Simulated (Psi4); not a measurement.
# GeH3 (SMILES [GeH3]) at UPBE0/def2-TZVPP

What is the vertical doublet–quartet gap of GeH3 at UPBE0/def2-TZVPP? 

Program for the calculation: Psi4 1.11.

3 further runs of the same task are left out: 1 that didn't finish, 2 set aside as unsound or not needed. Runs told in other sessions of the task aren't counted.

**1. The system as given**

The species is GeH3 (4 atoms), meant as a doublet with charge 0. As SMILES, `[GeH3]`. The shape is that of a PBE0-D4/def2-TZVP optimisation.

Bond lengths: Ge1–H2 1.539 Å, Ge1–H3 1.539 Å, Ge1–H4 1.539 Å. Angles: H2–Ge1–H3 111.1°, H2–Ge1–H4 111.1°, H3–Ge1–H4 111.1°.

**2. Energy and forces at UPBE0/def2-TZVPP**

calc.in

```
memory 2200 mb

molecule molecule1 {
  0 2
  Ge     0.214600    -0.125900    -0.249400
  H      1.055000     0.109600     1.018300
  H     -0.882800    -1.175900    -0.000100
  H     -0.386800     1.192200    -0.768800
  units angstrom
  symmetry c1
  no_reorient
  no_com
}

set {
  basis def2-TZVPP
  reference uks
  puream true
  e_convergence 1e-09
  d_convergence 1e-08
  scf_type pk
  dft_radial_points 99
  dft_spherical_points 590
  maxiter 100
}

energy_value, wavefunction = gradient('pbe0', return_wfn=True)
oeprop(wavefunction, 'DIPOLE', 'LOWDIN_CHARGES', 'QUADRUPOLE')
print_variables()
```

On the command line:

```console
psi4 -i calc.in -o calc.out -n 1
```

calc.out:

```text
[...]
  Running in c1 symmetry.
[...]
  Nuclear repulsion =   33.632092845179443
[...]
  Multiplicity = 2
[...]
  Nalpha       = 18
  Nbeta        = 17
[...]
    Number of basis functions: 90
[...]
   @UKS iter   1: -2076.84118866640074   -1.70814e+00   3.45906e-02 ADIIS/DIIS
[...]
   @UKS iter  11: -2078.48055208252390   -1.27329e-11   5.63293e-09 DIIS
[...]
   @S^2 Observed:                7.522206819E-01
[...]
    Orbital Energies [Eh]
    ---------------------
    Alpha Occupied:
       1A   -399.099092     2A    -49.916722     3A    -44.399072
       4A    -44.396599     5A    -44.396599     6A     -6.284865
       7A     -4.443197     8A     -4.437392     9A     -4.437392
      10A     -1.237145    11A     -1.236303    12A     -1.236303
      13A     -1.232310    14A     -1.232310    15A     -0.571708
      16A     -0.362950    17A     -0.362948    18A     -0.231236
    Alpha Virtual:
      19A      0.032023    20A      0.048918    21A      0.048919
      22A      0.149543    23A      0.173737    24A      0.173737
      25A      0.202921    26A      0.202921    27A      0.292672
[...]
  @UKS Final Energy: -2078.48055208252390
   => Energetics <=
    Nuclear Repulsion Energy =             33.6320928451794430
    One-Electron Energy =               -2963.3754628892806977
    Two-Electron Energy =                 911.5104133216274249
    DFT Exchange-Correlation Energy =     -60.2475953600502550
    Empirical Dispersion Energy =           0.0000000000000000
    VV10 Nonlocal Energy =                  0.0000000000000000
    Total Energy =                      -2078.4805520825239000
  UHF NO Occupations:
  HONO-2 :   16  A 1.9998135
  HONO-1 :   17  A 1.9992931
[...]
  -Total Gradient:
     Atom            X                  Y                   Z
    ------   -----------------  -----------------  -----------------
       1        0.000146057896    -0.000073601807    -0.000156671274
       2        0.000033626734     0.000031515120     0.000116911234
       3       -0.000111560747    -0.000068853249     0.000048565520
       4       -0.000068128656     0.000111028134    -0.000008732703
[...]
 Multipole Moments:
 ------------------------------------------------------------------------------------
     Multipole            Electronic (a.u.)      Nuclear  (a.u.)        Total (a.u.)
 ------------------------------------------------------------------------------------
 L = 1.  Multiply by 2.5417464519 to convert [e a0] to [Debye]
 Dipole X            :        -12.5639411           12.5715920            0.0076510
 Dipole Y            :          7.3709418           -7.3754121           -0.0044703
 Dipole Z            :         14.6013570          -14.6102286           -0.0088715
 Magnitude           :                                                    0.0125389
 L = 2.  Multiply by 1.3450342976 to convert [e a0^2] to [Debye ang]
 Quadrupole XX       :        -27.5771557           12.5547076          -15.0224481
 Quadrupole XY       :          0.6719872           -0.6142621            0.0577250
[...]
```

Wall time 21 s (1 thread of AMD EPYC 7R32 (Zen 2), shared host); peak memory 0.89 GiB.

**3. The quartet**

job.inp

```
memory 2200 MB

molecule mol {
  0 4
  Ge     0.214600    -0.125900    -0.249400
  H      1.055000     0.109600     1.018300
  H     -0.882800    -1.175900    -0.000100
  H     -0.386800     1.192200    -0.768800
  symmetry c1
}

set globals {
  basis def2-TZVPP
  reference uks
  puream true
  e_convergence 1e-09
  d_convergence 1e-08
  scf_type pk
  dft_radial_points 99
  dft_spherical_points 590
  maxiter 100
}

energy_value, wavefunction = gradient("pbe0", return_wfn=True)
oeprop(wavefunction, "LOWDIN_CHARGES", "WIBERG_LOWDIN_INDICES", "MAYER_INDICES", title="PBE0")
```

On the command line:

```console
psi4 job.inp job.out -n 1
```

job.out:

```text
[...]
  Running in c1 symmetry.
[...]
  Nuclear repulsion =   33.632092845179443
[...]
  Multiplicity = 4
[...]
  Nalpha       = 19
  Nbeta        = 16
[...]
    Number of basis functions: 90
[...]
   @UKS iter   1: -2076.64700304549751   -1.51395e+00   3.40749e-02 DIIS/ADIIS
[...]
   @UKS iter  20: -2078.18843368565194   -5.91172e-12   3.45564e-09 DIIS
[...]
   @S^2 Observed:                3.754292455E+00
[...]
    Orbital Energies [Eh]
    ---------------------
    Alpha Occupied:
       1A   -399.126255     2A    -49.944989     3A    -44.427532
       4A    -44.425263     5A    -44.423797     6A     -6.314199
       7A     -4.474271     8A     -4.466901     9A     -4.463358
      10A     -1.272218    11A     -1.266831    12A     -1.266212
      13A     -1.259009    14A     -1.258934    15A     -0.636224
      16A     -0.458614    17A     -0.399317    18A     -0.263829
      19A     -0.078606
    Alpha Virtual:
      20A      0.014821    21A      0.016107    22A      0.119578
      23A      0.145004    24A      0.149317    25A      0.159098
[...]
  @UKS Final Energy: -2078.18843368565194
   => Energetics <=
    Nuclear Repulsion Energy =             33.6320928451794430
    One-Electron Energy =               -2962.0867039308704989
    Two-Electron Energy =                 910.4935689431837318
    DFT Exchange-Correlation Energy =     -60.2273915431448117
    Empirical Dispersion Energy =           0.0000000000000000
    VV10 Nonlocal Energy =                  0.0000000000000000
    Total Energy =                      -2078.1884336856519440
  UHF NO Occupations:
  HONO-2 :   17  A 1.0000000
  HONO-1 :   18  A 1.0000000
[...]
 Multipole Moments:
 ------------------------------------------------------------------------------------
     Multipole            Electronic (a.u.)      Nuclear  (a.u.)        Total (a.u.)
 ------------------------------------------------------------------------------------
 L = 1.  Multiply by 2.5417464519 to convert [e a0] to [Debye]
 Dipole X            :          0.7849205           -0.8784999           -0.0935794
 Dipole Y            :         -0.6833529            0.5153921           -0.1679608
 Dipole Z            :         -1.0471894            1.0209594           -0.0262301
 Magnitude           :                                                    0.1940514
[...]
  -Total Gradient:
     Atom            X                  Y                   Z
    ------   -----------------  -----------------  -----------------
       1       -0.086356928546    -0.092051167304     0.013912280266
       2       -0.018362795051     0.003606360241    -0.012902688492
       3        0.099173600350     0.102794921818    -0.017744515526
       4        0.005546030637    -0.014349855817     0.016735195249
[...]
```

It took 30 s on 1 thread of AMD EPYC 7R32 (Zen 2), shared host; peak memory 0.89 GiB.

**4. Outcome**

Level: UPBE0/def2-TZVPP.

```
                                        quantity           value
                           doublet: total energy  -2078.48055 Eh
                          doublet: dipole moment          0.03 D
     doublet: HOMO energy (highest over α and β)        -6.29 eV
      doublet: LUMO energy (lowest over α and β)        -2.73 eV
                                   doublet: ⟨S²⟩           0.752
               doublet: largest force on an atom      0.012 eV/Å
                           quartet: total energy  -2078.18843 Eh
                          quartet: dipole moment          0.49 D
     quartet: HOMO energy (highest over α and β)        -2.14 eV
                                   quartet: ⟨S²⟩           3.754
               quartet: largest force on an atom      7.401 eV/Å
vertical energy of the quartet above the doublet        7.949 eV
```

**Reading.** At this shape the quartet lies 7.95 eV (767 kJ/mol) above the doublet. With no_com the log's rotational constants are taken about the origin, not the centre of mass, so they aren't the molecule's.
